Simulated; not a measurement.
**C6H4F2 (1,4-difluorobenzene) at MP2/6-31G(d) (spherical functions)**

What is the energy change on altering one bond length of C6H4F2 (1,4-difluorobenzene) at MP2/6-31G* (spherical functions)? 

The results are computed with an electronic-structure code.

37 further runs of the same task are left out: 37 set aside as unsound or not needed. Runs told in other sessions of the task aren't counted.

## Step 1: The structure to begin with

The species is C6H4F2 (12 atoms), meant as a singlet with charge 0. SMILES: `Fc1ccc(F)cc1`. The coordinates come from a PBE0-D4/def2-TZVP relaxation.

Bond lengths: F1–C2 1.339 Å, C2–C3 1.381 Å, C3–C4 1.386 Å, C4–C5 1.381 Å, C5–F6 1.339 Å, C5–C7 1.381 Å, C2–C8 1.381 Å, C7–C8 1.386 Å, C3–H9 1.083 Å, C4–H10 1.083 Å, C7–H11 1.083 Å, C8–H12 1.083 Å. Some angles: F1–C2–C3 119.0°, F1–C2–C8 119.0°, C3–C2–C8 122.1°, C2–C3–C4 119.0°, C3–C4–C5 119.0°, C4–C5–F6 119.0°, C4–C5–C7 122.1°, F6–C5–C7 119.0°, C5–C7–C8 119.0°, C2–C8–C7 119.0°.

## Step 2: The energy at MP2/6-31G(d) (spherical functions)

job.yaml reads:

```yaml
crystal:
  periodic: [false, false, false]
  atoms:
    - symbol: F
      position_ang: [0.818160, -1.507030, 2.087620]
    - symbol: C
      position_ang: [0.412470, -0.759890, 1.052710]
    - symbol: C
      position_ang: [0.723110, 0.585830, 1.036590]
    - symbol: C
      position_ang: [0.303270, 1.359200, -0.034740]
    - symbol: C
      position_ang: [-0.412610, 0.759910, -1.052630]
    - symbol: F
      position_ang: [-0.818110, 1.507050, -2.087630]
    - symbol: C
      position_ang: [-0.723140, -0.585820, -1.036580]
    - symbol: C
      position_ang: [-0.303280, -1.359200, 0.034760]
    - symbol: H
      position_ang: [1.286400, 1.016540, 1.854700]
    - symbol: H
      position_ang: [0.525830, 2.417480, -0.085970]
    - symbol: H
      position_ang: [-1.286320, -1.016580, -1.854740]
    - symbol: H
      position_ang: [-0.525770, -2.417490, 0.085910]
basis:
  gaussian:
    orbitals: 6-31G_st_-spherical.json
correlation:
  method: mp2
  frozen_orbitals: {C: 1, F: 1, H: 0}
accuracy: high
```

The basis set 6-31G* is read from a file made from the Basis Set Exchange's data (not shown).

Command:

```bash
dft run job.yaml --threads 1 --pin off --max-ram 3480MiB --events-out events.jsonl --progress --plain --runs-dir runs
```

Output:

```text
Warning: RAYON_NUM_THREADS=1 ignored (pool sized by the plan → 1); use --threads N
Functional definition: HF
  name "HF"
  exchange = exact_x
  correlation = 0
2917 factors; integrals over basis functions are off by at most 7.9e-9 eV
mean field evaluation 1: about -11654.0041 eV, gradient 3.5e1 eV
mean field evaluation 2: about -11654.1624 eV, gradient 3.5e1 eV
mean field evaluation 4: about -11657.3308 eV, gradient 4.5e0 eV
mean field evaluation 8: about -11657.3834 eV, gradient 2.3e-1 eV
mean field -11657.38359087 eV, -428.4009453060 hartree, gradient 8.3e-8 eV, S^2 0.000000; 0 other end points of the search recorded, 0 dependent functions left out; unrestricted orbitals would lower it
mean field evaluation 16: about -11657.3794 eV, gradient 3.7e0 eV
8 core orbitals not correlated: weight in the atoms' cores, before any rotation towards them, 1.000 or more for the frozen orbitals, at most 0.000 for the correlated occupied ones
reference -11657.38359087 eV, -428.4009453060 hartree; 21, 21 occupied and 91, 91 virtual orbitals, 2917 factors
second order -29.34966090 eV of doubles, -0.00000000 eV of singles
Total energy: -11686.73325177 eV, -429.4795254501 hartree
```

Run time: 9 s. Hardware: 1 thread of Arm Neoverse V2, shared host; peak memory 0.46 GiB.

## Step 3: The distorted shape, same level

in.yaml reads:

```yaml
crystal:
  periodic: [false, false, false]
  atoms:
    - {symbol: F, position_ang: [0.879000, -1.619076, 2.242822]}
    - {symbol: C, position_ang: [0.412470, -0.759890, 1.052710]}
    - {symbol: C, position_ang: [0.723110, 0.585830, 1.036590]}
    - {symbol: C, position_ang: [0.303270, 1.359200, -0.034740]}
    - {symbol: C, position_ang: [-0.412610, 0.759910, -1.052630]}
    - {symbol: F, position_ang: [-0.818110, 1.507050, -2.087630]}
    - {symbol: C, position_ang: [-0.723140, -0.585820, -1.036580]}
    - {symbol: C, position_ang: [-0.303280, -1.359200, 0.034760]}
    - {symbol: H, position_ang: [1.286400, 1.016540, 1.854700]}
    - {symbol: H, position_ang: [0.525830, 2.417480, -0.085970]}
    - {symbol: H, position_ang: [-1.286320, -1.016580, -1.854740]}
    - {symbol: H, position_ang: [-0.525770, -2.417490, 0.085910]}
basis:
  gaussian:
    orbitals: 6-31G_st_-spherical.json
correlation:
  method: mp2
  frozen_orbitals: {C: 1, F: 1, H: 0}
accuracy: high
```

The basis set 6-31G* is read from a file made from the Basis Set Exchange's data (not shown).

Command:

```bash
dft run in.yaml --threads 1 --pin off --max-ram 3480MiB --events-out events.jsonl --progress --plain --runs-dir runs
```

Output:

```text
Warning: RAYON_NUM_THREADS=1 ignored (pool sized by the plan → 1); use --threads N
[... 4 set-up lines as earlier in the session ...]
2907 factors; integrals over basis functions are off by at most 7.3e-9 eV
mean field evaluation 1: about -11652.9527 eV, gradient 3.7e1 eV
mean field evaluation 2: about -11653.1031 eV, gradient 3.7e1 eV
mean field evaluation 4: about -11656.5954 eV, gradient 5.0e0 eV
mean field evaluation 8: about -11656.6697 eV, gradient 3.6e-1 eV
mean field -11656.67030499 eV, -428.3747325336 hartree, gradient 9.6e-8 eV, S^2 0.000000; 0 other end points of the search recorded, 0 dependent functions left out; unrestricted orbitals would lower it
mean field evaluation 16: about -11656.6929 eV, gradient 3.0e0 eV
8 core orbitals not correlated: weight in the atoms' cores, before any rotation towards them, 1.000 or more for the frozen orbitals, at most 0.000 for the correlated occupied ones
reference -11656.67030499 eV, -428.3747325336 hartree; 21, 21 occupied and 91, 91 virtual orbitals, 2907 factors
second order -29.59472285 eV of doubles, -0.00000000 eV of singles
Total energy: -11686.26502785 eV, -429.4623185384 hartree
```

Run time: 8.7 s. Hardware: 1 thread of Arm Neoverse V2, shared host; peak memory 0.46 GiB.

## Step 4: Results

At MP2/6-31G* (spherical functions), 8 core orbitals frozen:

```
                                                         quantity          value
                                        first shape: total energy  -429.47953 Eh
         first shape: correlation energy (8 core orbitals frozen)    -1078.6 mEh
                                    distorted shape: total energy  -429.46232 Eh
     distorted shape: correlation energy (8 core orbitals frozen)    -1087.6 mEh
energy change with the F1–C2 bond stretched from 1.339 to 1.540 Å       0.468 eV
```

**Reading.** With the F1–C2 bond stretched from 1.339 to 1.540 Å the energy rises by 0.47 eV (10.8 kcal/mol). The first shape isn't relaxed at this level, so the change isn't measured from a minimum. The restricted solution (first shape) is unstable to spin breaking: an unrestricted one lies lower. The restricted solution (distorted shape) is unstable to spin breaking: an unrestricted one lies lower.
